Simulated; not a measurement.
# CH₉AsSi (built from SMILES C[SiH3].[AsH3]): search for a transition state

Is there a first-order saddle for this four-centre ligand exchange, which should form Si1–As7, C2–H6 and break Si1–C2, H6–As7, and which two structures does it connect?

Computed with an electronic-structure code, Gaussian basis. Level: PBE0-D4, def2-SVP first, then def2-TZVP.

153 further runs of the same task are left out: 1 that didn't finish, 152 set aside as unsound or not needed. Runs told in other sessions of the task aren't counted.

## 1. Starting geometry

The guess: 12 atoms, charge 0, spin multiplicity 1.

Atoms are counted from 1 here; the program's logs count them from 0.

Bond lengths: Si1–H3 1.524 Å, Si1–H4 1.477 Å, Si1–H5 1.477 Å, Si1–H6 1.672 Å, Si1–As7 2.575 Å, C2–H8 1.087 Å, C2–H9 1.089 Å, C2–H10 1.089 Å, As7–H11 1.508 Å, As7–H12 1.507 Å. Angles: H3–Si1–H4 95.5°, H3–Si1–H5 95.4°, H3–Si1–H6 137.1°, H3–Si1–As7 92.3°, H4–Si1–H5 148.0°, H4–Si1–H6 96.1°, H4–Si1–As7 104.6°, H5–Si1–H6 96.1°, H5–Si1–As7 105.0°, H6–Si1–As7 44.8°, H8–C2–H9 106.8°, H8–C2–H10 106.8°, H9–C2–H10 109.1°, Si1–As7–H11 105.3°, Si1–As7–H12 103.2°, H11–As7–H12 89.6°.

Geometry (Å):

```
atom     x (Å)     y (Å)     z (Å)
 Si1  -1.21950  -0.22680  -0.06910
  C2   0.37230   1.27840   0.57190
  H3  -2.32680  -1.19060  -0.47910
  H4  -1.35710  -0.46330   1.38230
  H5  -1.40350   0.69220  -1.21120
  H6   0.45210  -0.20290  -0.08760
 As7   0.62400  -1.86030  -0.81900
  H8  -0.30800   2.04940   0.92530
  H9   1.00960   1.01080   1.41380
 H10   0.98270   1.73110  -0.20850
 H11   1.66590  -1.81300   0.27020
 H12   1.50850  -1.00500  -1.68890
```

Distances that are to change: Si1–As7 2.57 Å, C2–H6 1.62 Å, Si1–C2 2.28 Å, H6–As7 1.82 Å.

## 2. Constrained relaxation of the guess

hold/in.yaml reads:

```yaml
crystal:
  periodic: [false, false, false]
  atoms:
    - {symbol: Si, position_ang: [-1.219500, -0.226800, -0.069100]}
    - {symbol: C, position_ang: [0.372300, 1.278400, 0.571900]}
    - {symbol: H, position_ang: [-2.326800, -1.190600, -0.479100]}
    - {symbol: H, position_ang: [-1.357100, -0.463300, 1.382300]}
    - {symbol: H, position_ang: [-1.403500, 0.692200, -1.211200]}
    - {symbol: H, position_ang: [0.452100, -0.202900, -0.087600]}
    - {symbol: As, position_ang: [0.624000, -1.860300, -0.819000]}
    - {symbol: H, position_ang: [-0.308000, 2.049400, 0.925300]}
    - {symbol: H, position_ang: [1.009600, 1.010800, 1.413800]}
    - {symbol: H, position_ang: [0.982700, 1.731100, -0.208500]}
    - {symbol: H, position_ang: [1.665900, -1.813000, 0.270200]}
    - {symbol: H, position_ang: [1.508500, -1.005000, -1.688900]}
basis:
  gaussian: {orbitals: def2-SVP}
hamiltonian: {xc: pbe0, dispersion: d4}
relax: {f_tol: 0.04, max_steps: 150, escape_saddle: false, constraints: [{distance: [0, 6]}, {distance: [1, 5]}, {distance: [0, 1]}, {distance: [5, 6]}]}
```

On the command line:

```bash
> dft run in.yaml --threads 4 --pin off --events-out ev --progress --plain --max-ram 9574MiB
```

The runs that follow: Force constants to start from; Saddle search in the small basis; Saddle search in triple zeta; Vibrations at the point found; Relaxing after a step of 0.30 Å one way along the mode; Relaxing after a step of 0.30 Å the other way along the mode.

What does the calculation give? Wanted: imaginary mode; barrier from the start side; barrier from the end side; energy of the step; pairs that change; zero-point energy at the saddle.

The runs gave:

| quantity | value |
| --- | --- |
| imaginary mode | 1177i cm⁻¹ |
| barrier from the start side | 62.3 kcal/mol |
| barrier from the end side | 71.5 kcal/mol |
| energy of the step | -9.2 kcal/mol |
| pairs that change | Si1–As7 formed, C2–H6 formed, Si1–C2 broken, H6–As7 broken |
| zero-point energy at the saddle | 2.255 eV |

In words: The point has a single imaginary mode (1177i cm⁻¹), as a transition state must. Going downhill both ways gives the intended start and end. At PBE0-D4/def2-TZVP the electronic barrier is 62.3 kcal/mol, about 105 kT at 298 K, and the step runs 9.2 kcal/mol downhill. The barrier is thin enough for tunnelling; the leading (Wigner) term alone is a factor of 2.3 at 298 K. These are plain relaxations, not an intrinsic reaction coordinate. The ends are the nearest minima, not always the lowest complexes.

Run times: 160 of the runs behind this (inputs of 4 to 12 atoms) needed 0.35 s to 4.8 min of wall time each (median 3.5 s), on 4 threads of Intel Xeon at 2.5 GHz. For example: PBE0-D4/def2-SVP (5 runs, 12 atoms), 2.1 s to 2.8 min each; PBE0-D4/def2-TZVP relaxation (4 runs, 4 to 8 atoms), 1.7 to 7 s each; PBE0-D4/def2-TZVP vibrational analysis (7 runs, 4 to 12 atoms), 3.1 s to 4.8 min each; PBE0-D4/def2-TZVP (2 runs, 12 atoms), 1.8 to 3.9 min each. Each time covers all that its run computed. The hosts were shared with other jobs. The program was a development build.
